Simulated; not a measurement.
**CoIr: random occupations of a lattice**

The task, for CoIr: place the elements on a lattice in several ways and compare the relaxed cells.

Method: DFT PBE, scalar-relativistic, plane waves, PAW.

## 1. The starting structure

The cell holds 16 atoms (Co8Ir8): a = 6.415 Å, b = 6.415 Å, c = 6.415 Å, α = 109.47°, β = 109.47°, γ = 109.47°.

The sites of an ideal fcc lattice, at a guessed lattice constant, take 8 Ir, 8 Co (sublattices apart by semicolons), with a shake of 0.02 Å. Warren-Cowley parameters of the first shell (negative: unlike neighbours preferred): Co-Ir -0.21. In a cell this small the draw can fall short of the order aimed at.

Structure file:

```
CELL_PARAMETERS angstrom
-3.70358 3.70358 -3.70358
3.70358 3.70358 3.70358
3.70358 -3.70358 -3.70358
ATOMIC_POSITIONS crystal
Co 0.25263 0.00154 0.75582
Co 0.00153 0.25184 0.75270
Co 0.49930 0.99681 0.49109
Co 0.50119 0.75321 0.75239
Co 0.74830 0.00205 0.24912
Co 0.50497 0.25054 0.25129
Co 0.24889 0.50147 0.24780
Co 0.99447 0.73948 0.24592
Ir 0.74927 0.49978 0.74965
Ir 0.25252 0.24576 0.50418
Ir 0.00149 0.49516 0.49617
Ir 0.75664 0.75357 0.50238
Ir 0.00375 0.00432 0.00446
Ir 0.75009 0.24880 0.00125
Ir 0.49787 0.49500 0.99775
Ir 0.25027 0.75610 0.00460
```

## 2. Relaxing on a coarse mesh

Cell and atoms move without symmetry, on a coarse mesh with loose thresholds.

File input.yaml:

```yaml
crystal:
  lattice:
    - [-3.7035758, 3.7035758, -3.7035758]
    - [3.7035758, 3.7035758, 3.7035758]
    - [3.7035758, -3.7035758, -3.7035758]
  atoms:
    - { symbol: Co, position: [0.2526321367, 0.0015396681, 0.7558179845], spin: 3.0 }
    - { symbol: Co, position: [0.0015279795, 0.251839824, 0.7526965597], spin: 3.0 }
    - { symbol: Co, position: [0.4993017827, 0.9968126127, 0.4910920284], spin: 3.0 }
    - { symbol: Co, position: [0.5011870533, 0.7532139936, 0.7523900995], spin: 3.0 }
    - { symbol: Co, position: [0.7483021923, 0.0020517894, 0.2491204743], spin: 3.0 }
    - { symbol: Co, position: [0.5049656706, 0.2505364352, 0.2512862982], spin: 3.0 }
    - { symbol: Co, position: [0.2488854649, 0.5014681833, 0.2477982191], spin: 3.0 }
    - { symbol: Co, position: [0.9944701334, 0.7394760979, 0.2459152648], spin: 3.0 }
    - { symbol: Ir, position: [0.7492715804, 0.4997759466, 0.7496531667] }
    - { symbol: Ir, position: [0.2525173825, 0.2457561872, 0.5041759225] }
    - { symbol: Ir, position: [0.0014899916, 0.4951555354, 0.4961748062] }
    - { symbol: Ir, position: [0.7566381335, 0.7535701803, 0.502384819] }
    - { symbol: Ir, position: [0.0037477615, 0.0043173229, 0.0044599117] }
    - { symbol: Ir, position: [0.7500870452, 0.2487953172, 0.0012533031] }
    - { symbol: Ir, position: [0.4978734469, 0.4950031175, 0.997752629] }
    - { symbol: Ir, position: [0.2502674672, 0.7560991275, 0.0046033316] }
  symmetry: { detect: false }
basis:
  ecutwfc: 420
kpoints:
  mp_grid: { grid: [3, 3, 3], shift: [0.0, 0.0, 0.0] }
hamiltonian:
  xc: pbe
scf:
  occupations: { method: gaussian, width: 0.1 }
  lower_state_search: "off"
output:
  forces: true
  stress: true
  eigenvalues: true
  populations: true
magnetization:
  spin_polarized: true
relax:
  adjacent_minimum: "off"
  f_tol: 0.04
  max_steps: 50
  cell: { stress_tol: 0.3 }
```

Command:

```console
> dft run input.yaml --threads 4 --pin off --max-ram 9216MiB --backend cpu --events-out ev --progress --plain --runs-dir out
```

Standard output (excerpt; [...] marks lines left out):

```text
Warning: RAYON_NUM_THREADS=4 ignored (pool sized by the plan → 4); use --threads N
[...]
Pseudopotentials: kind: paw
Pseudopotential: Co, paw, valence charge 17, recommended cutoff 420 eV (normal), Co.paw
Pseudopotential: Ir, paw, valence charge 17, recommended cutoff 420 eV (normal), Ir.paw
Functional definition: PBE
[...]
Crystal: 16 atoms, lattice volume = 203.200 Å³
Basis set: ecut = 420 eV, 3997 PW (Γ), exchange–correlation on 90×90×90 points (8 copies of the dense FFT grid, shifted against one another)
Bands: 178, of which v1, the nominal top of the filled ones, is band 136 counted from 1 (135 counted from 0)
Symmetry: 1 space group operations
k-points: 14 of 27 (time reversal used)
[...]
Starting moments: Σ|m| = 24 μB on 8 of 16 sites
[...]
SCF iter   1: F=—  HF=-136490.873468 eV  |F-HF|=—  |Δ(HF+E_count)|=         —  Δρ=1.44e-1 (↑8.06e-2 ↓1.44e-1)  dr2=2.99e1  dr2_m=2.11e1  M=12.608 μB ∫|m|=14.146 μB  β_m=0.30  ethr=3.10e-3  ⟨swp⟩=4.7  Hψ=15083  notcnv=0  defer=212
[...]
spin=Collinear: Kerker preconditioning applied to the charge; magnetization (m = ρ↑ − ρ↓) channel mixes plain (no charge-response kernel on spin).
[...]
spin-set hold released at iteration 4 (the charge has settled, or the pull on large starting moments outlasts its swing): the magnetisation degrees of freedom join the quasi-Newton model from the next iteration; the mixer history was flushed
[...]
SCF iter  41: F=—  HF=-136491.045161 eV  |F-HF|=—  |Δ(HF+E_count)|=   1.52e-6  Δρ=5.52e-5 (↑5.52e-5 ↓4.54e-5)  dr2=6.02e-6  dr2_m=2.74e-6  M=9.627 μB ∫|m|=10.797 μB  β_m=0.64  ethr=2.58e-9  ⟨swp⟩=1.9  Hψ=4949  notcnv=0  defer=736
```

## 3. The output, continued: elements placed on the fcc lattice with unlike neighbours

Output, continued:

```text
SCF iter  42: F=—  HF=-136491.045166 eV  |F-HF|=—  |Δ(HF+E_count)|=   4.37e-6  Δρ=1.70e-4 (↑6.35e-5 ↓1.70e-4)  dr2=9.35e-5  dr2_m=7.45e-6  M=9.625 μB ∫|m|=10.795 μB  β_m=0.50  ethr=2.22e-9  ⟨swp⟩=2.0  Hψ=8079  notcnv=0  defer=736  recentre
SCF iter  43: F=—  HF=-136491.045165 eV  |F-HF|=—  |Δ(HF+E_count)|=   2.96e-7  Δρ=1.47e-4 (↑7.60e-5 ↓1.47e-4)  dr2=8.52e-5  dr2_m=4.54e-6  M=9.624 μB ∫|m|=10.794 μB  β_m=0.38  ethr=2.22e-9  ⟨swp⟩=2.0  Hψ=8037  notcnv=0  defer=736
SCF iter  44: F=—  HF=-136491.045166 eV  |F-HF|=—  |Δ(HF+E_count)|=   1.49e-7  Δρ=1.71e-4 (↑6.51e-5 ↓1.71e-4)  dr2=9.17e-5  dr2_m=7.95e-6  M=9.623 μB ∫|m|=10.792 μB  β_m=0.27  ethr=2.22e-9  ⟨swp⟩=2.0  Hψ=8102  notcnv=0  defer=736
SCF iter  45: F=—  HF=-136491.045164 eV  |F-HF|=—  |Δ(HF+E_count)|=   1.57e-6  Δρ=1.04e-4 (↑3.95e-5 ↓1.04e-4)  dr2=3.52e-5  dr2_m=2.95e-6  M=9.621 μB ∫|m|=10.791 μB  β_m=0.20  ethr=2.22e-9  ⟨swp⟩=2.0  Hψ=6802  notcnv=0  defer=736
SCF iter  46: F=—  HF=-136491.045163 eV  |F-HF|=—  |Δ(HF+E_count)|=   8.79e-7  Δρ=4.44e-5 (↑3.61e-5 ↓4.44e-5)  dr2=7.76e-6  dr2_m=1.00e-6  M=9.623 μB ∫|m|=10.793 μB  β_m=0.19  ethr=2.22e-9  ⟨swp⟩=2.0  Hψ=5489  notcnv=0  defer=736
SCF iter  47: F=—  HF=-136491.045163 eV  |F-HF|=—  |Δ(HF+E_count)|=   1.44e-7  Δρ=4.51e-5 (↑2.70e-5 ↓4.51e-5)  dr2=6.53e-6  dr2_m=8.81e-7  M=9.622 μB ∫|m|=10.792 μB  β_m=0.17  ethr=2.22e-9  ⟨swp⟩=1.2  Hψ=4285  notcnv=0  defer=736
SCF iter  48: F=—  HF=-136491.045164 eV  |F-HF|=—  |Δ(HF+E_count)|=   1.75e-7  Δρ=3.50e-5 (↑1.65e-5 ↓3.50e-5)  dr2=2.90e-6  dr2_m=6.27e-7  M=9.621 μB ∫|m|=10.791 μB  β_m=0.20  ethr=2.22e-9  ⟨swp⟩=1.2  Hψ=4280  notcnv=0  defer=736
SCF iter  49: F=—  HF=-136491.045164 eV  |F-HF|=—  |Δ(HF+E_count)|=   4.10e-7  Δρ=2.62e-5 (↑1.29e-5 ↓2.62e-5)  dr2=1.50e-6  dr2_m=3.87e-7  M=9.619 μB ∫|m|=10.789 μB  β_m=0.38  ethr=1.06e-9  ⟨swp⟩=2.0  Hψ=5428  notcnv=0  defer=736
SCF iter  50: F=—  HF=-136491.045164 eV  |F-HF|=—  |Δ(HF+E_count)|=   2.71e-8  Δρ=3.72e-5 (↑2.17e-5 ↓3.72e-5)  dr2=4.95e-6  dr2_m=4.84e-7  M=9.619 μB ∫|m|=10.789 μB  β_m=0.33  ethr=5.53e-10  ⟨swp⟩=2.0  Hψ=5124  notcnv=0  defer=736  recentre
SCF iter  51: F=—  HF=-136491.045164 eV  |F-HF|=—  |Δ(HF+E_count)|=   8.52e-8  Δρ=4.00e-5 (↑1.79e-5 ↓4.00e-5)  dr2=5.47e-6  dr2_m=4.00e-7  M=9.619 μB ∫|m|=10.789 μB  β_m=0.31  ethr=5.53e-10  ⟨swp⟩=2.0  Hψ=5267  notcnv=0  defer=736
SCF iter  52: F=—  HF=-136491.045164 eV  |F-HF|=—  |Δ(HF+E_count)|=   8.59e-9  Δρ=3.63e-5 (↑1.73e-5 ↓3.63e-5)  dr2=4.73e-6  dr2_m=3.47e-7  M=9.619 μB ∫|m|=10.789 μB  β_m=0.24  ethr=5.53e-10  ⟨swp⟩=2.0  Hψ=5222  notcnv=0  defer=736
SCF iter  53: F=—  HF=-136491.045164 eV  |F-HF|=—  |Δ(HF+E_count)|=   2.21e-8  Δρ=2.89e-5 (↑1.75e-5 ↓2.89e-5)  dr2=3.66e-6  dr2_m=1.60e-7  M=9.619 μB ∫|m|=10.788 μB  β_m=0.18  ethr=5.53e-10  ⟨swp⟩=2.0  Hψ=5167  notcnv=0  defer=736
SCF iter  54: F=—  HF=-136491.045164 eV  |F-HF|=—  |Δ(HF+E_count)|=   5.86e-8  Δρ=1.15e-5 (↑8.45e-6 ↓1.15e-5)  dr2=3.78e-7  dr2_m=9.40e-8  M=9.618 μB ∫|m|=10.788 μB  β_m=0.18  ethr=5.53e-10  ⟨swp⟩=1.5  Hψ=4414  notcnv=0  defer=736
SCF iter  55: F=—  HF=-136491.045164 eV  |F-HF|=—  |Δ(HF+E_count)|=   4.25e-8  Δρ=1.34e-5 (↑5.91e-6 ↓1.34e-5)  dr2=4.42e-7  dr2_m=9.19e-8  M=9.618 μB ∫|m|=10.788 μB  β_m=0.16  ethr=1.39e-10  ⟨swp⟩=2.0  Hψ=5319  notcnv=0  defer=736
SCF iter  56: F=-136491.045164 eV  HF=-136491.045164 eV  |F-HF|=6.94e-8  |Δ(HF+E_count)|=   8.06e-9  Δρ=6.75e-6 (↑5.74e-6 ↓6.75e-6)  dr2=9.06e-8  dr2_m=5.04e-8  M=9.618 μB ∫|m|=10.787 μB  ethr=3.68e-11  ⟨swp⟩=8.2  Hψ=22466  notcnv=0
SCF 1 converged in 56 iterations: F = -136491.045164 eV  dr2 = 9.06e-8
relax step   1: F+E_penalty+E_count = -136491.04516380 eV  Δ(F+E_penalty+E_count) = +0.000e0 eV  max|allowed force component| = 1.063e0 eV/Å  Δτ_max = 0.0000 Å  P = +1.215 GPa  Ω = 203.200 Å³  (56 SCF iters, dr2 threshold 1.00e-7 eV, accepted)
[... 37 lines left out ...]
relax step   2: F+E_penalty+E_count = -136491.24906194 eV  Δ(F+E_penalty+E_count) = -2.039e-1 eV  max|allowed force component| = 3.182e-1 eV/Å  Δτ_max = 0.0688 Å  P = -1.105 GPa  Ω = 204.092 Å³  energy of the carried Pulay correction = -6.677e-4 eV  (28 SCF iters, dr2 threshold 1.60e-6 eV, accepted)
[... 35 lines left out ...]
relax step   3: F+E_penalty+E_count = -136491.27689830 eV  Δ(F+E_penalty+E_count) = -2.784e-2 eV  max|allowed force component| = 9.550e-2 eV/Å  Δτ_max = 0.0395 Å  P = +1.267 GPa  Ω = 202.212 Å³  energy of the carried Pulay correction = +7.433e-4 eV  (29 SCF iters, dr2 threshold 1.60e-6 eV, accepted)
[... 26 lines left out ...]
relax step   4: F+E_penalty+E_count = -136491.28085180 eV  Δ(F+E_penalty+E_count) = -3.953e-3 eV  max|allowed force component| = 1.869e-2 eV/Å  Δτ_max = 0.0100 Å  P = -0.251 GPa  Ω = 203.380 Å³  energy of the carried Pulay correction = -1.348e-4 eV  (20 SCF iters, dr2 threshold 1.60e-6 eV, accepted)
[... 20 lines left out ...]
relax step   5: F+E_penalty+E_count = -136491.28120520 eV  Δ(F+E_penalty+E_count) = -3.534e-4 eV  max|allowed force component| = 1.880e-2 eV/Å  Δτ_max = 0.0000 Å  P = -0.248 GPa  Ω = 203.380 Å³  stress off target by 2.80e-1 GPa  SCF on the basis re-selected at this cell (its energy is not comparable with the rows above)  (15 SCF iters)
basis re-selected at this cell: Δ(F+E_penalty+E_count) = -3.534e-4 eV, ΔP = +0.003 GPa vs the last step (what re-selecting the basis moved, of the pressure what is left beyond the Pulay correction that the steps carried, after the strain that the cell walked since its last selection, with what the two solves' SCF thresholds leave and, on support functions, any second-order correction that the steps lacked; it is no measure of the basis error at this ecutwfc). This SCF's stress stands 2.80e-1 GPa from its target on what of the cell is left free (relax.cell.stress_tol is 3.00e-1 GPa) and its largest allowed force component is 1.88e-2 eV/Å (relax.f_tol is 4.00e-2 eV/Å): within both
SCF converged after 15 iterations
Magnetization: 9.8397 μB (140.9198 up, 131.0802 down)
Absolute magnetization: 10.9584 μB (∫|ρ↑−ρ↓|, with the PAW one-centre terms)
Spin contamination: 0.4294 ħ² per cell (⟨S²⟩ above its minimum at these occupations)
Per-site moments (μB) at R_I (Å): [(1.0863628599738266, 1.065599102307365), (0.996374639469775, 1.0567622541748263), (1.476300904240959, 1.0451291798854592), (1.043168410088708, 1.0561671818279468), (1.3843594773603, 1.054771498113519), (0.9964533346950496, 1.0567593185129858), (1.3318410500148292, 1.0451291798854592), (1.0428022342128258, 1.056099582528599), (0.013791720864519092, 1.07372029537768), (0.13026186514936874, 1.056099582528599), (0.06469848013613669, 1.0631393348077443), (0.19237678521680798, 1.054803665956031), (0.0885273408233743, 1.070741933840745), (0.13023107767783856, 1.0561671818279468), (0.12297630296076695, 1.0652075747823282), (0.19230667031598617, 1.054771498113519)]
Free energy (F): -136491.281205 eV
Harris-Foulkes:  -136491.281205 eV  (|F-HF|=2.12e-9)
Internal energy: -136491.176879 eV  (E = F + TS)
E sigma→0 (E₀):  -136491.229042 eV
Entropy (-TS):   -0.104326 eV (-6.520 meV/atom)
Fermi energy:    22.141910 eV
--- Per-component energies (eV) ---
  E_band       = -2604.938809
  E_kinetic    = 8599.366724
  E_local      = -31992.292870  (includes V_loc(G=0)·N_el)
  E_nonlocal   = 4220.408344
  E_hartree    = 13182.542968
  E_xc         = -3413.224377
  E_vxc        = -4038.978010  (∫ρ·V_xc dr)
  E_paw        = -85905.810030  (= ΣΔE_a)
  E_vpaw       = -5758.532730  (= ΣTr[D̂ρ^β])
  E_aug_tail   = 0.001137  (compensation charges beyond the density's cutoff)
  E_ewald      = -41182.168774
  E_smearing   = -0.104326  (= −TS)
  E_closure    = -0.000000  (closes the sum)
  Σ components = -136491.281205   (vs F -136491.281205, Δ=0.00e0)
--- Forces (eV/Å), atoms counted from 1 ---
  atom   1  Co     0.00125997     0.00567169    -0.00008123
  atom   2  Co     0.00269990    -0.00146669    -0.00214876
  atom   3  Co    -0.00515984    -0.00392798    -0.00046041
  atom   4  Co     0.00068985     0.00278846    -0.00660420
  atom   5  Co    -0.00075948    -0.00207717    -0.00090730
  atom   6  Co     0.00262739    -0.00071361     0.00342543
  atom   7  Co    -0.00641116     0.00373485    -0.00134066
  atom   8  Co     0.00132763     0.00131066     0.00597779
  atom   9  Ir    -0.01879995    -0.00161586     0.00135469
  atom  10  Ir     0.00861367     0.00287710     0.00339828
  atom  11  Ir    -0.00051730    -0.00802647     0.00012224
  atom  12  Ir    -0.00190534    -0.00305912    -0.00182180
  atom  13  Ir     0.00636629     0.00219205    -0.00056545
  atom  14  Ir     0.00748250     0.00204329    -0.00202097
  atom  15  Ir     0.00377824     0.00262040    -0.00073596
  atom  16  Ir    -0.00129005    -0.00235098     0.00240961
  max |Σ_I F_I| component: 2.32e-6 eV/Å
--- Stress (GPa, compression-positive) ---
       -0.249647       0.022012      -0.000150
        0.022012      -0.263817       0.002500
       -0.000150       0.002500      -0.230350
  P = ⅓ Tr σ = -0.2479 GPa (-2.479 kbar)
--- Band table (eV; the first three rows and the last of 28) ---
  k-point 0 ↑: bands = ["-73.8073", "-73.7651", "-73.7328", "-73.5643", "-73.5304", "-73.5300", "-73.5141", "-73.5140", "-70.5633", "-70.4604", "-70.4233", "-70.4063", "-70.3844", "-70.3767", "-70.3343", "-70.3297", "-37.1203", "-37.0824", "-37.0808", "-37.0553", "-37.0339", "-37.0208", "-37.0021", "-36.9962", "-36.9580", "-36.8567", "-36.8537", "-36.8340", "-36.8198", "-36.8194", "-36.7999", "-36.7978", "-36.7961", "-36.7953", "-36.7797", "-36.7775", "-36.7746", "-36.7713", "-36.7595", "-36.7581", "-27.6769", "-27.6250", "-27.6191", "-27.5438", "-27.5341", "-27.4234", "-27.4106", "-27.3484", "-27.3289", "-27.2822", "-27.2820", "-27.2558", "-27.2468", "-27.2427", "-27.2247", "-27.2043", "-27.1957", "-27.1677", "-27.1483", "-27.1447", "-27.1003", "-27.0985", "-27.0271", "-27.0146", "12.1029", "14.9939", "15.6476", "15.7275", "16.0133", "16.0223", "16.0860", "16.3096", "16.3138", "16.4341", "16.6997", "16.7763", "16.8402", "17.0003", "17.0102", "17.0872", "17.3068", "17.3883", "17.6184", "17.6461", "17.7555", "17.8256", "17.8694", "17.9250", "18.0337", "18.1004", "18.1587", "18.2384", "18.2585", "18.3223", "18.3514", "18.4170", "18.4599", "18.6273", "18.7069", "18.7348", "18.7440", "19.0378", "19.0662", "19.2122", "19.2165", "19.2286", "19.3184", "19.3273", "19.3718", "19.5044", "20.0680", "20.0909", "20.1338", "20.1756", "20.2072", "20.2389", "20.2615", "20.2859", "20.3489", "20.3771", "20.4037", "20.4305", "20.6214", "20.6389", "20.6628", "20.7278", "20.7729", "20.8399", "20.8874", "20.9152", "20.9257", "20.9569", "21.0275", "21.0602", "21.2898", "21.3511", "21.6409", "21.7032", "22.3730", "22.4791", "22.5471", "22.7273", "22.7778", "22.8907", "22.9430", "23.3348", "23.4887", "23.6997", "23.7045", "24.0844", "24.1626", "24.1876", "24.3300", "24.4461", "24.6167", "24.6884", "24.7418", "25.1919", "25.5141", "25.6784", "31.7452", "32.9876", "32.9996", "33.0703", "33.1652", "33.3122", "33.4009", "33.4547", "33.7820", "33.8857", "33.9990", "34.0827", "34.2070", "34.2998", "34.3943", "34.4467", "34.6280", "34.6721"]
[... 3 lines left out ...]
--- Relaxed structure (4 steps of the walk, 4 accepted, 1 SCFs on fresh bases) ---
  F+E_penalty+E_count = -136491.28120520 eV   max|allowed force component| = 1.880e-2 eV/Å   (the final SCF, on the basis selected at the relaxed cell)
  cell:  # Å, volume = 203.3798 Å³
    - [-3.7353580286151735, 3.655439325204238, -3.7407970295266324]
    - [3.7185213155723607, 3.6385547048486133, 3.7407491222138205]
    - [3.7353666683375084, -3.655391417891426, -3.7407577619361554]
  atoms:
    - { symbol: Co, position: [0.25272258125792824, -0.0012229998956759436, 0.7475728189560571] }
    - { symbol: Co, position: [-0.0018158773257250516, 0.24837254526746674, 0.7491074672211806] }
    - { symbol: Co, position: [0.49721540524918684, 0.993630741015633, 0.49792745249571596] }
    - { symbol: Co, position: [0.50046939119762, 0.7516468878451416, 0.7486571157662821] }
    - { symbol: Co, position: [0.7489313668909225, 0.00028953064087733625, 0.25285492187217545] }
    - { symbol: Co, position: [0.5007970692240356, 0.2483626145223229, 0.25173473291501314] }
    - { symbol: Co, position: [0.2539457472522562, 0.5066420114076343, 0.254176887042133] }
    - { symbol: Co, position: [1.0045159308940703, 0.7516545603802921, 0.25268136411318715] }
    - { symbol: Ir, position: [0.7481993165614961, 0.49398475879798265, 0.7473281826390424] }
    - { symbol: Ir, position: [0.2467195763063206, 0.2436864927887009, 0.49760378449379183] }
    - { symbol: Ir, position: [0.004262646995132706, 0.5004590318822377, 0.4977236741239751] }
    - { symbol: Ir, position: [0.7496245164231241, 0.7560412542173264, 0.4980469539501577] }
    - { symbol: Ir, position: [0.004118284782255484, 0.004572557872790804, 0.001964237442957588] }
    - { symbol: Ir, position: [0.7476254882596087, 0.243710292071866, -0.0014792878179403224] }
    - { symbol: Ir, position: [0.49632230245638176, 0.49754848213342256, 1.0027384059725595] }
    - { symbol: Ir, position: [0.25951147577538713, 0.7560325778519819, 0.00793610711371287] }
--- Löwdin populations: 16 sites ---
  site symbol       q [e]    m [muB]
     0     Co     16.7034     1.0598
     1     Co     16.7116     0.9686
     2     Co     16.7013     1.4635
     3     Co     16.7133     1.0161
     4     Co     16.6956     1.3582
     5     Co     16.7116     0.9686
     6     Co     16.6985     1.3067
     7     Co     16.7134     1.0157
     8     Ir     16.8331     0.0048
     9     Ir     16.8946     0.1482
    10     Ir     16.8654     0.0687
    11     Ir     16.9097     0.2189
    12     Ir     16.8775     0.0989
    13     Ir     16.8946     0.1482
    14     Ir     16.8845     0.1391
    15     Ir     16.9096     0.2188
  spilling = 0.012068 (of n_electrons = 272.000000)
```

It took 5.5 min on 4 threads of Intel Xeon Platinum 8488C (Sapphire Rapids), shared host; peak memory 1.6 GiB.

The steps of the relaxation:

| step | energy from step 1 (eV/cell) | largest force component (eV/Å) | pressure (GPa) | volume (Å³) |
| --- | --- | --- | --- | --- |
| 1 | 0.0000 | 1.0633 | 1.22 | 203.20 |
| 2 | -0.2039 | 0.3182 | -1.10 | 204.09 |
| 3 | -0.2317 | 0.0955 | 1.27 | 202.21 |
| 4 | -0.2357 | 0.0187 | -0.25 | 203.38 |
| 5 | -0.2360 | 0.0188 | -0.25 | 203.38 |

Step 1 is the start. Step 5 repeats the geometry before on a plane-wave basis chosen anew for that cell, so the energy can jump there without any move; the table keeps such jumps.

| input's cell | before | after | change |
| --- | --- | --- | --- |
| a (Å) | 6.415 | 6.427 | +0.2 % |
| b (Å) | 6.415 | 6.408 | -0.1 % |
| c (Å) | 6.415 | 6.427 | +0.2 % |
| α (°) | 109.47 | 108.99 | -0.48° |
| β (°) | 109.47 | 108.81 | -0.66° |
| γ (°) | 109.47 | 110.74 | +1.27° |
| volume (Å³/atom) | 12.70 | 12.71 | +0.1 % |

The atom that moved most is Co8, by 0.07 Å, apart from the change of the cell.

(Part 1 of 2 ends here.)
